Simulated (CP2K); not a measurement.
# C2H7BFNS (SMILES CSCB(N)F) at PM6

Aim: the vertical electron affinity of C2H7BFNS at PM6, from 2 runs. 

The calculation is run with CP2K 2026.2.

## (1) The system as given

C2H7BFNS: 13 atoms, total charge 0, spin state singlet. As SMILES, `CSCB(N)F`. The shape comes from a force field and isn't a relaxed structure. This is one conformer, not always the lowest.

Bond lengths: C1–S2 1.883 Å, S2–C3 1.806 Å, C3–B4 1.561 Å, B4–N5 1.513 Å, B4–F6 1.493 Å, C1–H7 1.080 Å, C1–H8 1.090 Å, C1–H9 1.076 Å, C3–H10 1.144 Å, C3–H11 1.137 Å, N5–H12 1.063 Å, N5–H13 1.097 Å. Some angles: C1–S2–C3 95.2°, S2–C3–B4 112.6°, C3–B4–N5 122.1°, C3–B4–F6 118.4°, N5–B4–F6 118.9°, S2–C1–H7 106.6°, S2–C1–H8 106.5°, S2–C1–H9 108.3°, S2–C3–H10 110.7°, S2–C3–H11 110.9°.

## (2) A single-point energy at PM6

Contents of molecule.inp:

```
&GLOBAL
    PROJECT molecule
    RUN_TYPE ENERGY
    PRINT_LEVEL MEDIUM
&END GLOBAL

&FORCE_EVAL
    METHOD QUICKSTEP
    &DFT
        # Quickstep
        &QS
            METHOD PM6
            EPS_DEFAULT 1.0E-10
            &SE
                &COULOMB
                    CUTOFF [angstrom] 50
                    RC_RANGE [angstrom] 0
                &END COULOMB
                &EXCHANGE
                    CUTOFF [angstrom] 50
                    RC_RANGE [angstrom] 0
                &END EXCHANGE
            &END SE
        &END QS
        &POISSON
            PERIODIC NONE
            POISSON_SOLVER ANALYTIC
        &END POISSON
        &SCF
            SCF_GUESS ATOMIC
            EPS_SCF 1.0E-06
            MAX_SCF 80
            ADDED_MOS 2
            &DIAGONALIZATION
                ALGORITHM STANDARD
            &END DIAGONALIZATION
            &MIXING
                METHOD DIRECT_P_MIXING
                ALPHA 0.4
            &END MIXING
        &END SCF
        &PRINT
            &MOMENTS
                PERIODIC F
                REFERENCE COM
                MAX_MOMENT 1
            &END MOMENTS
            &MO ON
                ENERGIES T
                OCCUPATION_NUMBERS T
                NDIGITS 6
                &EACH
                    QS_SCF 0
                &END EACH
                ADD_LAST NUMERIC
            &END MO
            &HIRSHFELD OFF
            &END HIRSHFELD
        &END PRINT
    &END DFT
    &SUBSYS
        &CELL
            ABC 12.7 16.6 12.8
            PERIODIC NONE
        &END CELL
        &COORD
            C      0.271600    -2.535500     0.053800
            S     -0.637100    -1.069100    -0.701600
            C      0.001200     0.143200     0.474700
            B     -0.441600     1.601000     0.134000
            N     -0.176600     2.226200    -1.218600
            F     -1.328000     2.318000     1.097900
            H     -0.005400    -3.403200    -0.527000
            H     -0.062300    -2.607200     1.088500
            H      1.325800    -2.320800     0.045600
            H      1.145100     0.155600     0.460900
            H     -0.295000    -0.128200     1.538100
            H      0.876800     2.371800    -1.209000
            H     -0.653900     3.213600    -1.222500
        &END COORD
        &TOPOLOGY
            &CENTER_COORDINATES
            &END CENTER_COORDINATES
        &END TOPOLOGY
    &END SUBSYS
&END FORCE_EVAL
```

Started as:

```console
$ OMP_NUM_THREADS=1 cp2k.psmp -i molecule.inp > molecule.out 2>&1
```

Log:

```text
CP2K| version string:                                       CP2K version 2026.2
[...]
 GLOBAL| Method name                                                        CP2K
[...]
 GLOBAL| Run type                                                         ENERGY
[...]
                             - Atoms:                                         13
[...]
                             - Spherical basis functions:                     36
[...]
 Number of electrons:                                                         36
[...]
     1 P_Mix/Diag. 0.40E+00    0.0     0.82913581       -36.8219375216 -3.68E+01
[...]
    23 DIIS/Diag.  0.26E-06    0.0     0.00000063       -44.9300262107 -9.09E-13
  *** SCF run converged in    23 steps ***
  Core-core repulsion energy [eV]:                           2780.96299830621501
  Core Hamiltonian energy [eV]:                             -1981.21891385542494
  Two-electron integral energy [eV]:                        -4044.70454870921367
  Electronic energy [eV]:                                   -4003.57118821003223
  Total energy [eV]:                                        -1222.60818990381676
  Atomic reference energy [eV]:                              1218.64025106059944
  Heat of formation [kcal/mol]:                               -91.50285073781234
[...]
 SE_DIPOLE| Moment [Debye]         -3.41557161      -0.42235739      -0.90132772
 SE_DIPOLE| Derivative [a.u.]       0.00000000       0.00000000       0.00000000
 ENERGY| Total FORCE_EVAL ( QS ) energy [hartree]            -44.930026210675138
[...]
```

It took 0.3 s on 1 thread of Arm Neoverse V1, shared host.

## (3) The doublet anion, same level

Edit molecule.inp of step 2 so:

```diff
@@ -7,5 +7,7 @@
 &FORCE_EVAL
-    METHOD QUICKSTEP
+    METHOD QS
     &DFT
-        # Quickstep
+        CHARGE -1
+        MULTIPLICITY 2
+        LSD T
         &QS
@@ -24,2 +26,3 @@
         &END QS
+        # cluster boundary conditions
         &POISSON
@@ -28,2 +31,3 @@
         &END POISSON
+        # self-consistent field
         &SCF
@@ -31,11 +35,11 @@
             EPS_SCF 1.0E-06
-            MAX_SCF 80
-            ADDED_MOS 2
-            &DIAGONALIZATION
-                ALGORITHM STANDARD
-            &END DIAGONALIZATION
-            &MIXING
-                METHOD DIRECT_P_MIXING
-                ALPHA 0.4
-            &END MIXING
+            MAX_SCF 50
+            &OT
+                MINIMIZER DIIS
+                PRECONDITIONER FULL_ALL
+            &END OT
+            &OUTER_SCF
+                EPS_SCF 1.0E-06
+                MAX_SCF 8
+            &END OUTER_SCF
         &END SCF
@@ -47,11 +51,7 @@
             &END MOMENTS
-            &MO ON
-                ENERGIES T
-                OCCUPATION_NUMBERS T
-                NDIGITS 6
-                &EACH
-                    QS_SCF 0
-                &END EACH
-                ADD_LAST NUMERIC
-            &END MO
+            &MO_CUBES
+                NLUMO 3
+                NHOMO -1
+                WRITE_CUBE F
+            &END MO_CUBES
             &HIRSHFELD OFF
@@ -60,2 +60,3 @@
     &END DFT
+    # structure
     &SUBSYS
```

Started as:

```console
$ OMP_NUM_THREADS=1 cp2k.psmp -i molecule.inp -o molecule.out
```

Log:

```text
CP2K| version string:                                       CP2K version 2026.2
[...]
 GLOBAL| Method name                                                        CP2K
[...]
 GLOBAL| Run type                                                         ENERGY
[...]
                             - Atoms:                                         13
[...]
                             - Spherical basis functions:                     36
[...]
 Number of electrons:                                                         19
[...]
     1 OT DIIS     0.15E+00    0.0     0.14771975       -37.2703724933 -3.73E+01
[...]
    29 OT DIIS     0.15E+00    0.0     0.00000094       -44.9386310761 -1.63E-09
  *** SCF run converged in    29 steps ***
  Core-core repulsion energy [eV]:                           2780.96299830621501
  Core Hamiltonian energy [eV]:                             -1996.95052694473407
  Two-electron integral energy [eV]:                        -4013.70962312054780
  Electronic energy [eV]:                                   -4003.80533850500797
  Total energy [eV]:                                        -1222.84234019879273
  Atomic reference energy [eV]:                              1218.64025106059944
  Heat of formation [kcal/mol]:                               -96.90248524277173
[...]
 SE_DIPOLE| Moment [Debye]         -2.59362667       2.33297485      -0.77845965
 SE_DIPOLE| Derivative [a.u.]       0.00000000       0.00000000       0.00000000
 *** WARNING in qs_scf_post_se.F:140 :: Printing of MO cube files not ***
 *** implemented for Semi-Empirical method.                           ***
 ENERGY| Total FORCE_EVAL ( QS ) energy [hartree]            -44.938631076058329
[...]
```

Run time: 1.6 s. Hardware: 1 thread of Arm Neoverse V1, shared host.

## (4) Results

Level: PM6.

| quantity | value |
| --- | --- |
| singlet C2H7BFNS: total energy | -44.93003 Eh |
| singlet C2H7BFNS: dipole moment | 3.56 D |
| singlet C2H7BFNS: HOMO energy | -8.53 eV |
| singlet C2H7BFNS: LUMO energy | 0.11 eV |
| singlet C2H7BFNS: HOMO–LUMO gap | 8.64 eV |
| singlet C2H7BFNS: heat of formation | -91.5 kcal/mol |
| doublet anion: total energy | -44.93863 Eh |
| doublet anion: heat of formation | -96.9 kcal/mol |
| vertical electron affinity (to the doublet anion) | 0.234 eV |

**Reading.** At fixed nuclei the extra electron is bound by 0.23 eV (5.4 kcal/mol). A minimal valence basis can't be trusted even for the sign of an electron affinity.
